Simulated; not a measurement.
# AuS2: a trial structure relaxed, part 2 of 2

Where does AuS2 go from the start given, 2H molybdenite type (P6_3/mmc, No. 194)?

DFT PBE, scalar-relativistic, plane waves, PAW. Earlier steps stand in the parts before.

## 4. Relaxing cell and atoms (candidate A)

input.yaml

```yaml
crystal:
  lattice:
    - [3.5639603479, 0.0, 0.0]
    - [-1.7819801739, 3.0864801993, 0.0]
    - [0.0, 0.0, 10.2679491828]
  atoms:
    - { symbol: S, position: [0.3333333333, 0.6666666667, 0.5985839469] }
    - { symbol: S, position: [0.6666666667, 0.3333333333, 0.0985839469] }
    - { symbol: S, position: [0.3333333333, 0.6666666667, 0.9014160531] }
    - { symbol: S, position: [0.6666666667, 0.3333333333, 0.4014160531] }
    - { symbol: Au, position: [0.3333333333, 0.6666666667, 0.25] }
    - { symbol: Au, position: [0.6666666667, 0.3333333333, 0.75] }
basis:
  ecutwfc: 420
kpoints:
  mp_grid: { grid: [12, 12, 4] }
hamiltonian:
  xc: pbe
scf:
  occupations: { method: gaussian, width: 0.1 }
output:
  forces: true
  stress: true
  eigenvalues: true
  write_density: true
  write_potential: true
  elf: true
  volumetric_format: npy
relax:
  adjacent_minimum: "off"
  f_tol: 0.01
  max_steps: 80
  cell: { stress_tol: 0.05 }
```

Run with:

```bash
> dft run input.yaml --threads 1 --pin off --max-ram 2560MiB --backend cpu --events-out ev --progress --plain --runs-dir out
```

Log:

```text
Warning: RAYON_NUM_THREADS=1 ignored (pool sized by the plan → 1); use --threads N
Engine: dft, x86_64-unknown-linux-gnu
Pseudopotentials: kind: paw
Pseudopotential: S, paw, valence charge 6, recommended cutoff 420 eV (normal), S.paw
Pseudopotential: Au, paw, valence charge 19, recommended cutoff 420 eV (normal), Au.paw
Functional definition: PBE
  parameter kappa = 0.804
  parameter beta = 0.06672455060314922
  exchange = pbe_x(kappa = kappa, mu = beta*pi^2/3)
  correlation = pbe_c(beta = beta)
Crystal: 6 atoms, lattice volume = 112.948 Å³
Basis set: ecut = 420 eV, 2165 PW (Γ), exchange–correlation on 48×48×144 points (8 copies of the dense FFT grid, shifted against one another)
Bands: 38, of which v1, the nominal top of the filled ones, is band 31 counted from 1 (30 counted from 0)
Symmetry: 24 space group operations
Space group: P63/mmc (ITA 194), of the structure as read, at distance tolerance 4.8e-5 Å
k-points: 57 of 576
Non-local potential: S, projectors of the file, l = 0: 2, l = 1: 2, l = 2: 2
Non-local potential: Au, projectors of the file, l = 0: 3, l = 1: 2, l = 2: 2, l = 3: 1
PAW form: soft (Blöchl's): semilocal exchange-correlation on the pseudo side does not see the compensation charge
PAW one-centre angular grid: S, 110 points (default); XC on 64 Gauss nodes
PAW one-centre angular grid: Au, 590 points (default); XC on 64 Gauss nodes
Initial density: superposition of atomic densities (neutral atoms: chi_scale 0, normalization atom), corrected by the library's trained network
Initial wavefunctions: pseudopotential atomic-orbital guess
Functional: x = pbe(κ = 0.804, μ = 0.2195149727645171), c = pbe(β = 0.06672455060314922)
SCF iter   1: F=—  HF=-29903.719499 eV  |F-HF|=—  |Δ(HF+E_count)|=         —  Δρ=3.39e-3  dr2=1.20e-2  ethr=1.77e-3  ⟨swp⟩=6.6  Hψ=8882  notcnv=0
preconditioner: auto → Kerker (q_TF=auto, 2.469 Å⁻¹)  [metal: Δε(μ)=0.029 eV  Ē_g=8.523 eV  σ=0.100 eV  W_gap=0.16  n_scr=38 (ndim 8)  ℏωp=23.7 eV  f_vac=0.002  D(μ)=4.70/eV (n_scr^D=50)]
SCF iter   2: F=—  HF=-29903.721102 eV  |F-HF|=—  |Δ(HF+E_count)|=   1.60e-3  Δρ=1.98e-3  dr2=4.49e-3  ethr=1.93e-5  ⟨swp⟩=2.0  Hψ=2925  notcnv=0
SCF iter   3: F=—  HF=-29903.721631 eV  |F-HF|=—  |Δ(HF+E_count)|=   5.29e-4  Δρ=3.25e-4  dr2=2.65e-4  ethr=7.24e-6  ⟨swp⟩=2.0  Hψ=3213  notcnv=0
SCF iter   4: F=—  HF=-29903.721608 eV  |F-HF|=—  |Δ(HF+E_count)|=   2.34e-5  Δρ=1.19e-4  dr2=3.69e-5  ethr=4.27e-7  ⟨swp⟩=2.8  Hψ=3348  notcnv=0
SCF iter   5: F=—  HF=-29903.721766 eV  |F-HF|=—  |Δ(HF+E_count)|=   1.58e-4  Δρ=3.69e-5  dr2=2.58e-6  ethr=5.95e-8  ⟨swp⟩=2.5  Hψ=3009  notcnv=0
SCF iter   6: F=—  HF=-29903.721767 eV  |F-HF|=—  |Δ(HF+E_count)|=   6.11e-7  Δρ=1.33e-5  dr2=2.78e-7  ethr=4.16e-9  ⟨swp⟩=2.0  Hψ=3146  notcnv=0
SCF iter   7: F=-29903.721767 eV  HF=-29903.721767 eV  |F-HF|=2.20e-8  |Δ(HF+E_count)|=   2.16e-7  Δρ=4.02e-6  dr2=2.40e-8  ethr=1.61e-10  ⟨swp⟩=12.5  Hψ=14400  notcnv=0
SCF 1 converged in 7 iterations: F = -29903.721767 eV  dr2 = 2.40e-8
relax step   1: F+E_penalty+E_count = -29903.72176721 eV  Δ(F+E_penalty+E_count) = +0.000e0 eV  max|allowed force component| = 7.618e-2 eV/Å  Δτ_max = 0.0000 Å  P = +0.173 GPa  Ω = 112.948 Å³  (7 SCF iters, dr2 threshold 1.00e-7 eV, accepted)
Crystal: 6 atoms, lattice volume = 112.754 Å³
Initial density: handed on by an earlier stage of this run
Initial wavefunctions: those handed on with the density
iter 1 solved again at ethr=1.11e-6 eV; its pass at ethr=3.10e-3 eV (dr2=6.90e-4 eV) is discarded
SCF iter   1: F=—  HF=-29903.723748 eV  |F-HF|=—  |Δ(HF+E_count)|=         —  Δρ=7.06e-4  dr2=6.30e-4  ethr=1.11e-6  ⟨swp⟩=2.4  Hψ=9055  notcnv=0
preconditioner: auto → Kerker (q_TF=auto, 2.469 Å⁻¹)  [metal: Δε(μ)=0.040 eV  Ē_g=8.513 eV  σ=0.100 eV  W_gap=0.21  n_scr=38 (ndim 8)  ℏωp=23.7 eV  f_vac=0.002  D(μ)=4.39/eV (n_scr^D=38)]
SCF iter   2: F=—  HF=-29903.723674 eV  |F-HF|=—  |Δ(HF+E_count)|=   7.46e-5  Δρ=3.29e-4  dr2=1.33e-4  ethr=1.02e-6  ⟨swp⟩=1.0  Hψ=2166  notcnv=0
SCF iter   3: F=—  HF=-29903.723846 eV  |F-HF|=—  |Δ(HF+E_count)|=   1.73e-4  Δρ=6.81e-5  dr2=8.15e-6  ethr=2.15e-7  ⟨swp⟩=1.0  Hψ=2170  notcnv=0
SCF iter   4: F=—  HF=-29903.723846 eV  |F-HF|=—  |Δ(HF+E_count)|=   9.93e-8  Δρ=1.98e-5  dr2=7.20e-7  ethr=1.31e-8  ⟨swp⟩=2.5  Hψ=2992  notcnv=0
iter 5 did not close the SCF: its close was put off for the readings that it lacked (scf_convergence_deferred on its scf_iter line)
SCF iter   5: F=-29903.723846 eV  HF=-29903.723846 eV  |F-HF|=2.41e-9  |Δ(HF+E_count)|=   6.67e-8  Δρ=6.75e-6  dr2=9.96e-8  ethr=1.16e-9  ⟨swp⟩=2.0  Hψ=3229  notcnv=0
SCF iter   6: F=-29903.723846 eV  HF=-29903.723846 eV  |F-HF|=5.54e-9  |Δ(HF+E_count)|=   2.72e-8  Δρ=2.36e-6  dr2=9.71e-9  ethr=1.61e-10  ⟨swp⟩=5.6  Hψ=12469  notcnv=0
SCF 2 converged in 6 iterations: F = -29903.723846 eV  dr2 = 9.71e-9
relax step   2: F+E_penalty+E_count = -29903.72384624 eV  Δ(F+E_penalty+E_count) = -2.079e-3 eV  max|allowed force component| = 2.639e-2 eV/Å  Δτ_max = 0.0104 Å  P = +0.003 GPa  Ω = 112.754 Å³  energy of the carried Pulay correction = +2.871e-5 eV  (6 SCF iters, dr2 threshold 3.63e-7 eV, accepted)
Crystal: 6 atoms, lattice volume = 112.182 Å³
Basis set: ecut = 420 eV, 2153 PW (Γ), exchange–correlation on 48×48×144 points (8 copies of the dense FFT grid, shifted against one another)
iter 1 solved again at ethr=4.48e-7 eV; its pass at ethr=3.10e-3 eV (dr2=2.78e-4 eV) is discarded
SCF iter   1: F=—  HF=-29903.724046 eV  |F-HF|=—  |Δ(HF+E_count)|=         —  Δρ=6.52e-4  dr2=3.31e-4  ethr=4.48e-7  ⟨swp⟩=2.0  Hψ=11020  notcnv=0
preconditioner: auto → Kerker (q_TF=auto, 2.472 Å⁻¹)  [metal: Δε(μ)=0.003 eV  Ē_g=8.513 eV  σ=0.100 eV  W_gap=0.02  n_scr=38 (ndim 8)  ℏωp=23.8 eV  f_vac=0.002  D(μ)=4.13/eV (n_scr^D=38)]
SCF iter   2: F=—  HF=-29903.724035 eV  |F-HF|=—  |Δ(HF+E_count)|=   1.08e-5  Δρ=3.58e-4  dr2=1.02e-4  ethr=4.48e-7  ⟨swp⟩=1.0  Hψ=2166  notcnv=0
SCF iter   3: F=—  HF=-29903.724046 eV  |F-HF|=—  |Δ(HF+E_count)|=   1.12e-5  Δρ=5.07e-5  dr2=2.96e-6  ethr=1.64e-7  ⟨swp⟩=2.6  Hψ=3203  notcnv=0
SCF iter   4: F=—  HF=-29903.724195 eV  |F-HF|=—  |Δ(HF+E_count)|=   1.48e-4  Δρ=1.37e-5  dr2=4.86e-7  ethr=4.78e-9  ⟨swp⟩=2.4  Hψ=3265  notcnv=0
iter 5 did not close the SCF: its close was put off for the readings that it lacked (scf_convergence_deferred on its scf_iter line)
SCF iter   5: F=-29903.724195 eV  HF=-29903.724195 eV  |F-HF|=1.03e-9  |Δ(HF+E_count)|=   1.42e-7  Δρ=5.34e-6  dr2=5.33e-8  ethr=7.83e-10  ⟨swp⟩=2.1  Hψ=3168  notcnv=0
SCF iter   6: F=-29903.724195 eV  HF=-29903.724195 eV  |F-HF|=2.45e-9  |Δ(HF+E_count)|=   1.30e-8  Δρ=1.19e-6  dr2=3.85e-9  ethr=8.60e-11  ⟨swp⟩=5.1  Hψ=12308  notcnv=0
SCF 3 converged in 6 iterations: F = -29903.724195 eV  dr2 = 3.85e-9
relax step   3: F+E_penalty+E_count = -29903.72419478 eV  Δ(F+E_penalty+E_count) = -3.485e-4 eV  max|allowed force component| = 6.635e-3 eV/Å  Δτ_max = 0.0121 Å  P = -0.014 GPa  Ω = 112.182 Å³  energy of the carried Pulay correction = +1.133e-4 eV  (6 SCF iters, dr2 threshold 7.45e-8 eV, accepted)
[... 12 lines left out ...]
relax step   4: F+E_penalty+E_count = -29903.72460913 eV  Δ(F+E_penalty+E_count) = -4.143e-4 eV  max|allowed force component| = 6.908e-4 eV/Å  Δτ_max = 0.0033 Å  P = +0.037 GPa  Ω = 112.322 Å³  energy of the carried Pulay correction = +9.251e-5 eV  (6 SCF iters, dr2 threshold 1.81e-7 eV, accepted)
[... 13 lines left out ...]
relax step   5: F+E_penalty+E_count = -29903.72461103 eV  Δ(F+E_penalty+E_count) = -1.899e-6 eV  max|allowed force component| = 5.990e-4 eV/Å  Δτ_max = 0.0005 Å  P = +0.002 GPa  Ω = 112.377 Å³  energy of the carried Pulay correction = +8.437e-5 eV  (6 SCF iters, accepted)
Initial wavefunctions: pseudopotential atomic-orbital guess (no wavefunctions were taken with the density)
iter 1 solved again at ethr=7.24e-8 eV; its pass at ethr=3.10e-3 eV (dr2=4.49e-5 eV) is discarded
SCF iter   1: F=—  HF=-29903.724362 eV  |F-HF|=—  |Δ(HF+E_count)|=         —  Δρ=8.84e-6  dr2=1.68e-8  ethr=7.24e-8  ⟨swp⟩=3.1  Hψ=14464  notcnv=0
SCF iter   2: F=—  HF=-29903.724538 eV  |F-HF|=—  |Δ(HF+E_count)|=   1.75e-4  Δρ=4.47e-6  dr2=4.00e-9  ethr=2.71e-11  ⟨swp⟩=2.7  Hψ=4147  notcnv=0
SCF iter   3: F=—  HF=-29903.724538 eV  |F-HF|=—  |Δ(HF+E_count)|=   3.43e-9  Δρ=1.20e-6  dr2=3.57e-10  ethr=6.45e-12  ⟨swp⟩=2.5  Hψ=3681  notcnv=0
iter 4 did not close the SCF: its close was put off for the readings that it lacked (scf_convergence_deferred on its scf_iter line)
SCF iter   4: F=-29903.724538 eV  HF=-29903.724538 eV  |F-HF|=1.09e-11  |Δ(HF+E_count)|=  3.60e-10  Δρ=1.26e-7  dr2=9.20e-12  ethr=1.00e-12  ⟨swp⟩=2.2  Hψ=3752  notcnv=0
iter 5 did not close the SCF: its close was put off for the readings that it lacked (scf_convergence_deferred on its scf_iter line)
SCF iter   5: F=-29903.724538 eV  HF=-29903.724538 eV  |F-HF|=0.00e0  |Δ(HF+E_count)|=    0.00e0  Δρ=3.49e-8  dr2=1.90e-12  ethr=1.00e-12  ⟨swp⟩=1.0  Hψ=2166  notcnv=0
iter 6 did not close the SCF: its close was put off for the readings that it lacked (scf_convergence_deferred on its scf_iter line)
SCF iter   6: F=-29903.724538 eV  HF=-29903.724538 eV  |F-HF|=3.64e-12  |Δ(HF+E_count)|=  7.28e-12  Δρ=8.80e-9  dr2=2.54e-13  ethr=1.00e-12  ⟨swp⟩=1.0  Hψ=2166  notcnv=0
iter 7 did not close the SCF: its close was put off for the readings that it lacked (scf_convergence_deferred on its scf_iter line)
SCF iter   7: F=-29903.724538 eV  HF=-29903.724538 eV  |F-HF|=1.09e-11  |Δ(HF+E_count)|=  1.09e-11  Δρ=3.95e-9  dr2=1.11e-14  ethr=1.00e-12  ⟨swp⟩=1.0  Hψ=2166  notcnv=0
SCF iter   8: F=-29903.724538 eV  HF=-29903.724538 eV  |F-HF|=0.00e0  |Δ(HF+E_count)|=    0.00e0  Δρ=1.54e-9  dr2=1.73e-15  ethr=1.00e-12  ⟨swp⟩=2.1  Hψ=5927  notcnv=0
SCF 6 converged in 8 iterations: F = -29903.724538 eV  dr2 = 1.73e-15
relax step   6: F+E_penalty+E_count = -29903.72453751 eV  Δ(F+E_penalty+E_count) = +7.351e-5 eV  max|allowed force component| = 5.976e-4 eV/Å  Δτ_max = 0.0000 Å  P = +0.002 GPa  Ω = 112.377 Å³  stress off target by 1.93e-3 GPa  SCF on the basis re-selected at this cell (its energy is not comparable with the rows above)  (8 SCF iters)
basis re-selected at this cell: Δ(F+E_penalty+E_count) = +7.351e-5 eV, ΔP = +0.000 GPa vs the last step (what re-selecting the basis moved, of the pressure what is left beyond the Pulay correction that the steps carried, after the strain that the cell walked since its last selection, with what the two solves' SCF thresholds leave and, on support functions, any second-order correction that the steps lacked; it is no measure of the basis error at this ecutwfc). This SCF's stress stands 1.93e-3 GPa from its target on what of the cell is left free (relax.cell.stress_tol is 5.00e-2 GPa) and its largest allowed force component is 5.98e-4 eV/Å (relax.f_tol is 1.00e-2 eV/Å): within both
SCF converged after 8 iterations
Free energy (F): -29903.724538 eV
Harris-Foulkes:  -29903.724538 eV  (|F-HF|=0.00e0)
Internal energy: -29903.703597 eV  (E = F + TS)
E sigma→0 (E₀):  -29903.714067 eV
Entropy (-TS):   -0.020941 eV (-3.490 meV/atom)
Fermi energy:    10.597914 eV
--- Per-component energies (eV) ---
  E_band       = -696.612912
  E_kinetic    = 1622.619256
  E_local      = -6053.936343  (includes V_loc(G=0)·N_el)
  E_nonlocal   = 264.493615
  E_hartree    = 2551.903076
  E_xc         = -838.610417
  E_vxc        = -892.688591  (∫ρ·V_xc dr)
  E_paw        = -21812.885340  (= ΣΔE_a)
  E_vpaw       = -740.909789  (= ΣTr[D̂ρ^β])
  E_aug_tail   = 0.002789  (compensation charges beyond the density's cutoff)
  E_ewald      = -5637.290233
  E_smearing   = -0.020941  (= −TS)
  E_closure    = -0.000000  (closes the sum)
  Σ components = -29903.724538   (vs F -29903.724538, Δ=0.00e0)
--- Forces (eV/Å), atoms counted from 1 ---
  atom   1  S     -0.00000000     0.00000000    -0.00059760
  atom   2  S      0.00000000    -0.00000000    -0.00059760
  atom   3  S     -0.00000000     0.00000000     0.00059760
  atom   4  S      0.00000000    -0.00000000     0.00059760
  atom   5  Au     0.00000000    -0.00000000     0.00000000
  atom   6  Au    -0.00000000     0.00000000    -0.00000000
  max |Σ_I F_I| component: 1.04e-17 eV/Å
--- Stress (GPa, compression-positive) ---
        0.001927      -0.000000      -0.000000
       -0.000000       0.001927      -0.000000
       -0.000000      -0.000000       0.001374
  P = ⅓ Tr σ = 0.0017 GPa (0.017 kbar)
--- Band table (eV; the first three rows and the last of 57) ---
  k-point 0: bands = ["-95.0848", "-95.0848", "-46.5992", "-46.5991", "-46.4753", "-46.4753", "-46.4753", "-46.4753", "-4.2238", "-3.4263", "-2.7315", "-1.2374", "3.4682", "5.4606", "5.5412", "5.5412", "5.6055", "5.6055", "5.9098", "5.9098", "6.0787", "6.0787", "7.2510", "7.6342", "7.9876", "9.9088", "9.9088", "10.0831", "10.0831", "10.8749", "10.9222", "10.9222", "11.1364", "11.1364", "13.2597", "14.8135", "17.0351", "17.8623"]
  k-point 1: bands = ["-95.0848", "-95.0848", "-46.5992", "-46.5991", "-46.4753", "-46.4753", "-46.4753", "-46.4753", "-4.1549", "-3.6518", "-2.4222", "-1.4323", "3.7342", "5.1147", "5.5474", "5.5474", "5.5915", "5.5915", "5.9389", "5.9389", "6.0569", "6.0569", "7.2342", "7.3191", "8.7001", "9.9321", "9.9321", "10.0553", "10.0553", "10.5009", "10.9551", "10.9551", "11.1066", "11.1066", "13.5788", "14.6675", "16.9455", "17.2523"]
  k-point 2: bands = ["-95.0848", "-95.0848", "-46.5992", "-46.5992", "-46.4753", "-46.4753", "-46.4753", "-46.4753", "-3.9542", "-3.9542", "-1.8965", "-1.8965", "4.3877", "4.3877", "5.5659", "5.5659", "5.5659", "5.5659", "6.0011", "6.0011", "6.0011", "6.0011", "7.2183", "7.2183", "9.6685", "9.6685", "9.9914", "9.9914", "9.9914", "9.9914", "11.0324", "11.0324", "11.0324", "11.0324", "14.1964", "14.1964", "16.8979", "16.8979"]
  k-point 56: bands = ["-95.0846", "-95.0846", "-46.5976", "-46.5976", "-46.4840", "-46.4840", "-46.4833", "-46.4833", "-2.2484", "-2.2484", "-1.8169", "-1.8169", "4.4670", "4.4670", "4.6069", "4.6069", "4.9778", "4.9778", "6.1031", "6.1031", "6.7143", "6.7143", "6.9658", "6.9658", "7.2418", "7.2418", "7.5483", "7.5483", "9.8365", "9.8365", "10.3212", "10.3212", "10.7762", "10.7762", "15.1739", "15.1739", "16.0173", "16.0173"]
--- Relaxed structure (5 steps of the walk, 5 accepted, 1 SCFs on fresh bases) ---
  F+E_penalty+E_count = -29903.72453751 eV   max|allowed force component| = 5.976e-4 eV/Å   (the final SCF, on the basis selected at the relaxed cell)
  cell:  # Å, volume = 112.3773 Å³
    - [3.552590665864104, -2.8775402177193847e-11, -5.2065665409072995e-34]
    - [-1.7762953329071318, 3.0766337659001763, 5.267703524129706e-34]
    - [-1.3636709380614967e-33, 8.863861097399729e-34, 10.281529982056872]
  atoms:
    - { symbol: S, position: [0.33333333333333326, 0.6666666666666666, 0.596766304383714] }
    - { symbol: S, position: [0.6666666666666666, 0.3333333333333333, 0.09676630438371393] }
    - { symbol: S, position: [0.33333333333333326, 0.6666666666666666, 0.9032336956162862] }
    - { symbol: S, position: [0.6666666666666666, 0.3333333333333333, 0.403233695616286] }
    - { symbol: Au, position: [0.33333333333333326, 0.6666666666666666, 0.25000000000000006] }
    - { symbol: Au, position: [0.6666666666666666, 0.3333333333333333, 0.75] }
```

Run time: 38 s. Hardware: 1 thread of Intel Xeon 6975P-C (Granite Rapids), shared host; peak memory 0.53 GiB.

The steps of the relaxation:

```
step  E - E(step 1) (eV/cell)  largest force component (eV/Å)  pressure (GPa)  volume (Å³)
   1                   0.0000                          0.0762            0.17       112.95
   2                  -0.0021                          0.0264            0.00       112.75
   3                  -0.0024                          0.0066           -0.01       112.18
   4                  -0.0028                          0.0007            0.04       112.32
   5                  -0.0028                          0.0006            0.00       112.38
   6                  -0.0028                          0.0006            0.00       112.38
```

Step 1 is the start. Step 6 repeats the geometry before it on a plane-wave basis chosen anew for that cell, so its energy need not be comparable with the rows above.

|  | before | after | change |
| --- | --- | --- | --- |
| a (Å) | 3.564 | 3.553 | -0.3 % |
| b (Å) | 3.564 | 3.553 | -0.3 % |
| c (Å) | 10.268 | 10.282 | +0.1 % |
| volume (Å³/atom) | 18.82 | 18.73 | -0.5 % |
| shortest distance (Å) | 2.579 | 2.586 | +0.3 % |
| space group (0.01 Å) | P6_3/mmc | P6_3/mmc | same |

Forces and stress were held to the start's 24 operations: a distortion of lower symmetry was not tested.

Density in a lattice plane of the grid's cell (edges 3.55 and 10.28 Å, at 0.333 of the third edge), which holds S and Au.

Ten even steps from ' ' (0.08 e/Å³) to '@' (13.70 e/Å³):
```
                
                
                
        ..====..
        ==@@%%::
        ..====..
                
                
                
                
                
                
                
                
                
                
                
                
                
                
```
Columns run along the first of these edges and rows up along the second, over one cell in 8 and 20 even steps from the bottom left corner. Atoms in the plane (fractional): S at (0.67, 0.10), S at (0.67, 0.40), Au at (0.67, 0.75).

ELF in the same plane.

Ten even steps from ' ' (0.05) to '@' (0.86):
```
==####--      ..
**%%%%++..    ::
==****--::----::
::::::::==****==
::  ..--**%%##++
::::::::==****==
==****--::----::
**%%%%++..    ::
==####--      ..
..::..::**%%%%++
==  ..##@@##%%@@
**  ::%%@@  ::@@
==..::**@@##%%@@
::::::::==++++--
::----::..    ..
::::::::==++++--
==..::**@@##%%@@
**  ::%%@@  ::@@
==  ..##@@##%%@@
..::..::**%%%%++
```
Columns run along the first of these edges and rows up along the second, over one cell in 8 and 20 even steps from the bottom left corner. Atoms in the plane (fractional): S at (0.67, 0.10), S at (0.67, 0.40), Au at (0.67, 0.75).

Both are smooth fields of the valence electrons: close to the nuclei they are not physical.

Outside the cores ELF peaks at 0.87 in the shell around S, 0.8 Å from S; 0.86 beside S, off the lines to its neighbours, 0.8 Å from S.

## 5. Ranking

The summary covers parts 1 to 2.

Formation energies count from the elements, computed with the same settings in runs not shown here.

Rows marked E are candidates relaxed earlier by the same steps.

```
candidate                                    start  space group at the end  atoms  volume (Å³/atom)  energy above the lowest (meV/atom)  gap on the mesh (eV)  formation energy (eV/atom)
       E1                CaCl2 type (Pnnm, No. 58)                    Pnnm      6             23.66                                 0.0                  0.00                      +0.065
        A  2H molybdenite type (P6_3/mmc, No. 194)                P6_3/mmc      6             18.73                               464.5                  0.00                      +0.529
       E2              AlB2 type (P6/mmm, No. 191)                  P6/mmm      3             17.56                               757.4                  0.00                      +0.822
```

In words: E1 (Pnnm) is lowest, 465 meV/atom under A. Other structures, not tried here, may lie lower. The lowest formation energy here, +0.06 eV/atom, is positive, so the elements lie lower than the structures tried; another structure of the compound can lie lower. Spin-orbit coupling is left out for Au.
